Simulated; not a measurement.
# VPO4: the cost of one run

Method: DFT PBE, scalar-relativistic, plane waves, PAW.

## 1. The system as given

Symmetry: I4_1/amd, No. 141, tetragonal system. Conventional cell: a = 6.704 Å, b = 6.704 Å, c = 6.071 Å, α = 90.00°, β = 90.00°, γ = 90.00°. V (site symmetry -4m2) has 8 O at 2.16 to 2.31 Å in its first shell of neighbours. P (site symmetry -4m2) has 4 O at 1.65 Å in its first shell of neighbours. O (site symmetry m) has 1 P at 1.65 Å and 2 V at 2.16 to 2.31 Å in its first shell of neighbours.

As a file:

```cif
data_structure
_symmetry_space_group_name_H-M 'P 1'
_symmetry_Int_Tables_number 1
_cell_length_a 5.6292
_cell_length_b 5.6292
_cell_length_c 5.6292
_cell_angle_alpha 106.906
_cell_angle_beta 106.906
_cell_angle_gamma 114.734
_cell_volume 136.44
loop_
_atom_site_label
_atom_site_type_symbol
_atom_site_fract_x
_atom_site_fract_y
_atom_site_fract_z
_atom_site_occupancy
V1 V 0.75000 0.25000 0.50000 1
V2 V 0.00000 0.00000 0.00000 1
P1 P 0.25000 0.75000 0.50000 1
P2 P 0.50000 0.50000 0.00000 1
O1 O 0.13680 0.32110 0.81570 1
O2 O 0.07110 0.75540 0.68430 1
O3 O 0.50540 0.32110 0.18430 1
O4 O 0.07110 0.38680 0.31570 1
O5 O 0.61320 0.92890 0.68430 1
O6 O 0.67890 0.86320 0.18430 1
O7 O 0.24460 0.92890 0.31570 1
O8 O 0.67890 0.49460 0.81570 1
```

(A quick probe on a coarse mesh, which set the mesh and smearing, is not shown.)

## 3. Rough relaxation on the coarse mesh

input.yaml

```yaml
crystal:
  lattice:
    - [-3.3521060226, 3.3521060226, 3.0355672523]
    - [3.3521060226, -3.3521060226, 3.0355672523]
    - [3.3521060226, 3.3521060226, -3.0355672523]
  atoms:
    - { symbol: V, position: [0.75, 0.25, 0.5], spin: 1.88 }
    - { symbol: V, position: [0.0, 0.0, 0.0], spin: 1.88 }
    - { symbol: P, position: [0.25, 0.75, 0.5] }
    - { symbol: P, position: [0.5, 0.5, 0.0] }
    - { symbol: O, position: [0.1368, 0.3211, 0.8157] }
    - { symbol: O, position: [0.0711, 0.7554, 0.6843] }
    - { symbol: O, position: [0.5054, 0.3211, 0.1843] }
    - { symbol: O, position: [0.0711, 0.3868, 0.3157] }
    - { symbol: O, position: [0.6132, 0.9289, 0.6843] }
    - { symbol: O, position: [0.6789, 0.8632, 0.1843] }
    - { symbol: O, position: [0.2446, 0.9289, 0.3157] }
    - { symbol: O, position: [0.6789, 0.4946, 0.8157] }
basis:
  ecutwfc: 420
kpoints:
  mp_grid: { grid: [4, 4, 4] }
hamiltonian:
  xc: pbe
scf:
  occupations: { method: gaussian, width: 0.1 }
  lower_state_search: "off"
output:
  forces: true
  stress: true
  eigenvalues: true
  populations: true
magnetization:
  spin_polarized: true
relax:
  adjacent_minimum: "off"
  f_tol: 0.04
  max_steps: 70
  cell: { stress_tol: 0.4 }
```

The run is started by

```sh
$ dft run input.yaml --threads 1 --pin off --max-ram 2560MiB --backend cpu --events-out ev --progress --plain --runs-dir out
```

What time and memory should one allow on 1 thread of Intel Xeon 6975P-C (Granite Rapids), shared host?

About 61 s, with a peak of 0.59 GiB.
